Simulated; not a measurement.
# An O vacancy in beta-gallia Al2O3, 119 atoms, charge +2, part 2 of 2

PAW. Earlier steps stand in the parts before.

## Step 4: Nudged elastic band for the jump

Contents of in.yaml:

```yaml
crystal:
  lattice:
    - [11.812517, 0.000000, -0.029897]
    - [0.000000, 8.757462, 0.000000]
    - [-2.711616, 0.000000, 10.939057]
  atoms:
    - { symbol: Al, position: [0.411992, 0.167411, 0.102924] }
    - { symbol: Al, position: [0.344682, 0.110846, 0.583084] }
    - { symbol: Al, position: [0.411991, 0.500221, 0.102918] }
    - { symbol: Al, position: [0.344662, 0.556796, 0.583074] }
    # ... 23 atom lines left out here ...
    - { symbol: Al, position: [0.678262, 0.333815, 0.661660] }
    # ... 22 atom lines left out here ...
    - { symbol: O, position: [0.333432, 0.497870, 0.436584] }
    # ... 4 atom lines left out here ...
    - { symbol: O, position: [0.323867, 0.172162, 0.723661] }
    # ... 42 atom lines left out here ...
    - { symbol: O, position: [0.506119, 0.333804, 0.862935] }
    # ... 3 atom lines left out here ...
    - { symbol: O, position: [0.654582, 0.173033, 0.555816] }
    # ... 1 atom line left out here ...
    - { symbol: O, position: [0.654568, 0.494594, 0.555817] }
    # ... 3 atom lines left out here ...
    - { symbol: O, position: [0.673531, 0.171892, 0.780207] }
    # ... 10 atom lines left out here ...
  symmetry: { detect: false }
kpoints:
  mp_grid: { grid: [1, 1, 1], shift: [0.25, 0.25, 0.25] }
hamiltonian:
  xc: pbesol
total_charge: 2
scf:
  occupations: { method: fermi_dirac, width: 0.01 }
neb:
  images: 5
  f_tol: 0.06
  max_iterations: 90
  relax_end_points: true
  final_atoms:
    - { symbol: Al, position: [0.411992, 0.167411, 0.102924] }
    - { symbol: Al, position: [0.344682, 0.110846, 0.583084] }
    - { symbol: Al, position: [0.411991, 0.500221, 0.102918] }
    - { symbol: Al, position: [0.344662, 0.556796, 0.583074] }
    # ... 23 atom lines left out here ...
    - { symbol: Al, position: [0.678262, 0.333815, 0.661660] }
    # ... 22 atom lines left out here ...
    - { symbol: O, position: [0.333432, 0.497870, 0.436584] }
    # ... 4 atom lines left out here ...
    - { symbol: O, position: [0.323867, 0.172162, 0.723661] }
    # ... 42 atom lines left out here ...
    - { symbol: O, position: [0.506119, 0.333804, 0.862935] }
    # ... 3 atom lines left out here ...
    - { symbol: O, position: [0.654582, 0.173033, 0.555816] }
    # ... 1 atom line left out here ...
    - { symbol: O, position: [0.654568, 0.494594, 0.555817] }
    # ... 3 atom lines left out here ...
    - { symbol: O, position: [0.495050, 0.333330, 0.628410] }
    # ... 10 atom lines left out here ...
```

Command:

```
$ dft run in.yaml --threads 8 --pin off --max-ram 118750MiB --runs-dir r --events-out ev --progress --plain --backend cuda --devices 0,
```

From the report of the run (the log itself wasn't saved):

| item | value |
| --- | --- |
| plane waves | 22079 |
| k points | 1 |
| bands | 403 |
| electrons | 568 |
| SCF iterations of the last step | 6 |
| free energy (eV) | -65192.4874 |
| E at zero smearing (eV) | -65192.4874 |
| Fermi energy (eV) | 8.342 |
| largest force (eV/Å) | 0.012 on atom 109 |

Run time: 77 s. Hardware: 1 × NVIDIA GB300 Max-Q with 8 threads of Arm Neoverse-V2, shared host; peak host memory 2.8 GiB.

Images of the final band:

| image | path (Å) | energy (eV) | O109: x | y | z (Å) |
| --- | --- | --- | --- | --- | --- |
| 0 | 0.00 | 0.000 | 5.840 | 1.505 | 8.515 |
| 1 | 0.77 | 0.404 | 5.745 | 1.544 | 8.445 |
| 2 | 1.54 | 1.309 | 5.305 | 1.691 | 8.185 |
| 3 | 2.30 | 1.651 | 4.823 | 1.981 | 7.920 |
| 4 | 3.07 | 2.023 | 4.579 | 2.252 | 7.679 |
| 5 | 3.96 | 0.528 | 4.305 | 2.693 | 7.233 |
| 6 | 4.85 | -0.682 | 4.191 | 2.939 | 6.879 |

At the highest image the nearest atoms to O109 are Al28 at 1.78 Å, Al2 at 1.80 Å, Al38 at 2.24 Å, O99 at 2.46 Å, O103 at 2.57 Å.

The barrier read from these images is 2.02 eV, at the single k point (¼, ¼, ¼) in a cell of 119 atoms.

## Step 5: Single point with HSE06

Contents of in.yaml:

```yaml
crystal:
  lattice:
    - [11.812517, 0.000000, -0.029897]
    - [0.000000, 8.757462, 0.000000]
    - [-2.711616, 0.000000, 10.939057]
  atoms:
    - { symbol: Al, position: [0.408101, 0.169769, 0.105352] }
    - { symbol: Al, position: [0.424859, 0.153150, 0.616179] }
    - { symbol: Al, position: [0.407247, 0.503989, 0.102643] }
    - { symbol: Al, position: [0.389981, 0.515534, 0.600485] }
    - { symbol: Al, position: [0.408480, 0.836543, 0.102279] }
    - { symbol: Al, position: [0.407063, 0.827089, 0.601581] }
    - { symbol: Al, position: [0.158730, 0.166296, 0.162560] }
    - { symbol: Al, position: [0.159543, 0.167315, 0.657271] }
    - { symbol: Al, position: [0.158402, 0.499872, 0.160808] }
    - { symbol: Al, position: [0.152881, 0.500777, 0.660034] }
    - { symbol: Al, position: [0.158878, 0.833631, 0.160698] }
    - { symbol: Al, position: [0.156856, 0.834089, 0.658145] }
    - { symbol: Al, position: [0.089121, 0.000523, 0.398402] }
    - { symbol: Al, position: [0.098986, 0.996704, 0.901819] }
    - { symbol: Al, position: [0.089216, 0.333594, 0.398652] }
    - { symbol: Al, position: [0.096701, 0.336834, 0.903054] }
    - { symbol: Al, position: [0.089446, 0.666752, 0.398292] }
    - { symbol: Al, position: [0.089355, 0.667084, 0.899340] }
    - { symbol: Al, position: [0.908302, 0.001077, 0.100373] }
    - { symbol: Al, position: [0.909021, 0.001553, 0.599305] }
    - { symbol: Al, position: [0.907775, 0.332723, 0.100943] }
    - { symbol: Al, position: [0.909896, 0.331597, 0.599434] }
    - { symbol: Al, position: [0.910967, 0.667497, 0.103146] }
    - { symbol: Al, position: [0.906966, 0.667931, 0.599759] }
    - { symbol: Al, position: [0.656937, 0.003987, 0.153970] }
    - { symbol: Al, position: [0.659189, 0.979444, 0.639718] }
    - { symbol: Al, position: [0.656497, 0.338206, 0.155959] }
    - { symbol: Al, position: [0.666753, 0.333622, 0.648883] }
    - { symbol: Al, position: [0.658311, 0.671122, 0.155585] }
    - { symbol: Al, position: [0.658197, 0.660482, 0.659538] }
    - { symbol: Al, position: [0.344108, 0.998708, 0.346470] }
    - { symbol: Al, position: [0.339785, 0.002882, 0.840121] }
    - { symbol: Al, position: [0.343545, 0.328357, 0.344013] }
    - { symbol: Al, position: [0.335492, 0.341776, 0.845853] }
    - { symbol: Al, position: [0.341673, 0.665639, 0.338418] }
    - { symbol: Al, position: [0.339842, 0.672938, 0.845257] }
    - { symbol: Al, position: [0.591836, 0.162391, 0.394467] }
    - { symbol: Al, position: [0.563501, 0.186452, 0.897654] }
    - { symbol: Al, position: [0.589838, 0.497828, 0.393531] }
    - { symbol: Al, position: [0.591547, 0.513638, 0.898445] }
    - { symbol: Al, position: [0.590435, 0.827103, 0.391195] }
    - { symbol: Al, position: [0.591315, 0.842282, 0.894537] }
    - { symbol: Al, position: [0.840389, 0.167387, 0.338458] }
    - { symbol: Al, position: [0.863486, 0.165429, 0.846178] }
    - { symbol: Al, position: [0.840826, 0.500973, 0.339497] }
    - { symbol: Al, position: [0.842235, 0.502182, 0.844180] }
    - { symbol: Al, position: [0.840997, 0.833515, 0.339269] }
    - { symbol: Al, position: [0.842328, 0.833164, 0.841507] }
    - { symbol: O, position: [0.352373, 0.168410, 0.458707] }
    - { symbol: O, position: [0.341038, 0.170113, 0.946274] }
    - { symbol: O, position: [0.340505, 0.493420, 0.446614] }
    - { symbol: O, position: [0.328377, 0.508750, 0.947840] }
    - { symbol: O, position: [0.337709, 0.828221, 0.445778] }
    - { symbol: O, position: [0.336444, 0.840113, 0.945453] }
    - { symbol: O, position: [0.329103, 0.165713, 0.223612] }
    - { symbol: O, position: [0.329169, 0.169478, 0.717858] }
    - { symbol: O, position: [0.327131, 0.499798, 0.219976] }
    - { symbol: O, position: [0.323953, 0.499525, 0.720776] }
    - { symbol: O, position: [0.327392, 0.832772, 0.218739] }
    - { symbol: O, position: [0.325816, 0.833016, 0.716574] }
    - { symbol: O, position: [0.003125, 0.167186, 0.371498] }
    - { symbol: O, position: [0.016513, 0.166040, 0.874757] }
    - { symbol: O, position: [0.003529, 0.500162, 0.371507] }
    - { symbol: O, position: [0.004554, 0.498019, 0.872850] }
    - { symbol: O, position: [0.003934, 0.833556, 0.371786] }
    - { symbol: O, position: [0.005099, 0.836651, 0.871840] }
    - { symbol: O, position: [0.165940, 0.000427, 0.058761] }
    - { symbol: O, position: [0.161172, 0.000228, 0.554674] }
    - { symbol: O, position: [0.165817, 0.332872, 0.059184] }
    - { symbol: O, position: [0.160129, 0.335907, 0.555716] }
    - { symbol: O, position: [0.160145, 0.667407, 0.056138] }
    - { symbol: O, position: [0.163744, 0.664678, 0.555257] }
    - { symbol: O, position: [0.835788, 0.000537, 0.443342] }
    - { symbol: O, position: [0.836111, 0.005651, 0.941009] }
    - { symbol: O, position: [0.835116, 0.333331, 0.444307] }
    - { symbol: O, position: [0.836590, 0.327245, 0.941186] }
    - { symbol: O, position: [0.836618, 0.666478, 0.443489] }
    - { symbol: O, position: [0.839375, 0.668889, 0.945989] }
    - { symbol: O, position: [0.175517, 0.001700, 0.287207] }
    - { symbol: O, position: [0.174765, 0.001524, 0.781977] }
    - { symbol: O, position: [0.174801, 0.330721, 0.286747] }
    - { symbol: O, position: [0.172439, 0.334951, 0.783194] }
    - { symbol: O, position: [0.173103, 0.665013, 0.284351] }
    - { symbol: O, position: [0.170741, 0.669094, 0.782379] }
    - { symbol: O, position: [0.824962, 0.003288, 0.213834] }
    - { symbol: O, position: [0.821891, 0.007629, 0.716173] }
    - { symbol: O, position: [0.825116, 0.333580, 0.215089] }
    - { symbol: O, position: [0.824593, 0.321825, 0.718067] }
    - { symbol: O, position: [0.827039, 0.668818, 0.216204] }
    - { symbol: O, position: [0.826751, 0.664754, 0.717023] }
    - { symbol: O, position: [0.494408, 0.003281, 0.126829] }
    - { symbol: O, position: [0.502034, 0.980732, 0.625433] }
    - { symbol: O, position: [0.493427, 0.337386, 0.130851] }
    - { symbol: O, position: [0.494676, 0.669766, 0.125937] }
    - { symbol: O, position: [0.493674, 0.658628, 0.629144] }
    - { symbol: O, position: [0.506985, 0.995151, 0.372725] }
    - { symbol: O, position: [0.503454, 0.007052, 0.862913] }
    - { symbol: O, position: [0.507096, 0.329721, 0.376837] }
    - { symbol: O, position: [0.494539, 0.360192, 0.885098] }
    - { symbol: O, position: [0.503511, 0.662753, 0.369867] }
    - { symbol: O, position: [0.503159, 0.677269, 0.870077] }
    - { symbol: O, position: [0.654894, 0.173574, 0.045765] }
    - { symbol: O, position: [0.664603, 0.158819, 0.553001] }
    - { symbol: O, position: [0.664674, 0.505393, 0.053698] }
    - { symbol: O, position: [0.656936, 0.495668, 0.552628] }
    - { symbol: O, position: [0.661849, 0.838839, 0.050616] }
    - { symbol: O, position: [0.666248, 0.816725, 0.547332] }
    - { symbol: O, position: [0.671643, 0.167648, 0.277976] }
    - { symbol: O, position: [0.549114, 0.257139, 0.703453] }
    - { symbol: O, position: [0.672740, 0.501316, 0.280506] }
    - { symbol: O, position: [0.675366, 0.503347, 0.783969] }
    - { symbol: O, position: [0.672830, 0.834029, 0.278179] }
    - { symbol: O, position: [0.674153, 0.835748, 0.778563] }
    - { symbol: O, position: [0.995045, 0.167020, 0.126235] }
    - { symbol: O, position: [0.995585, 0.166507, 0.629709] }
    - { symbol: O, position: [0.994532, 0.498358, 0.127017] }
    - { symbol: O, position: [0.991679, 0.500264, 0.629189] }
    - { symbol: O, position: [0.995312, 0.835930, 0.127902] }
    - { symbol: O, position: [0.993273, 0.834204, 0.628138] }
  symmetry: { detect: false }
kpoints:
  mp_grid: { grid: [1, 1, 1], shift: [0.25, 0.25, 0.25] }
hamiltonian:
  xc: hse06
total_charge: 2
scf:
  occupations: { method: fermi_dirac, width: 0.01 }
output:
  forces: true
  eigenvalues: true
  populations: true
  charged_corrections: { epsilon: 10.2 }
  eigenstates: { kpoints: [[0.25, 0.25, 0.25]], e_range: [-6.0, 6.0], localisation: true }
```

Command:

```
$ dft run in.yaml --threads 8 --pin off --max-ram 118750MiB --runs-dir r --events-out ev --progress --plain --backend cuda --devices 0,
```

The log of this run was not kept. Its report gave:

| item | value |
| --- | --- |
| plane waves | 22079 |
| k points | 1 |
| bands | 403 |
| electrons | 568 |
| SCF iterations | 15 |
| outer exchange loops | 2 |
| free energy (eV) | -66293.4926 |
| E at zero smearing (eV) | -66293.4926 |
| Fermi energy (eV) | 7.994 |
| largest force (eV/Å) | 0.288 on atom 51 |
| monopole term (eV) | 0.753 |

Wall time 38 s (1 × NVIDIA GB300 Max-Q with 8 threads of Arm Neoverse-V2, shared host); peak host memory 4.3 GiB.

Spacing of the frontier levels at the single k point (¼, ¼, ¼): 5.03 eV (5.477 to 10.511 eV).

The states next to the gap (eigenstates.tsv), from the top filled level:

| level (eV) | spin | filling | atoms sharing it | main element | its share | largest atom |
| --- | --- | --- | --- | --- | --- | --- |
| -0.38 | both | 2.00 | 37.0 | O | 0.95 | – |
| -0.35 | both | 2.00 | 35.6 | O | 0.95 | – |
| -0.27 | both | 2.00 | 30.0 | O | 0.95 | – |
| -0.24 | both | 2.00 | 33.7 | O | 0.96 | – |
| -0.21 | both | 2.00 | 30.9 | O | 0.96 | – |
| -0.12 | both | 2.00 | 22.9 | O | 0.96 | O99 (0.12) |
| 0.00 | both | 2.00 | 32.7 | O | 0.96 | – |
| 5.03 | both | 0.00 | 13.5 | Al | 0.53 | Al4 (0.17) |

## Step 6: Summary of results

This closing draws on all 2 parts.

| level | time | top filled to lowest empty (eV) |
| --- | --- | --- |
| PBEsol, relaxation | 14 s (GPU) | 4.75 |
| HSE06 | 38 s (GPU) | 6.58 |
| HSE06, at the band's top | 38 s (GPU) | 5.03 |

| quantity | value |
| --- | --- |
| relaxation | 10 recorded steps, 4.85 eV gained |
| largest shift | 0.91 Å (Al4) |
| barrier forwards, backwards | 2.02, 2.71 eV |
| jump | O by 2.73 Å |
| band iterations | 19 |
| top less start by HSE06 | 2.10 eV |

Relaxation gains 4.85 eV, with shifts up to 0.91 Å (Al4). The PBEsol barrier is 2.02 eV forwards and 2.71 eV back, about 78 times kT at 300 K, without charge corrections. The cell's size and k points aren't converged for it. The top is a first-order saddle. On the same two geometries HSE06 gives 2.10 eV. At the same k points, PBEsol gives a spacing 1.83 eV smaller than the 6.58 eV of HSE06. In a defect cell this spacing can involve defect levels, so it need not be the gap.
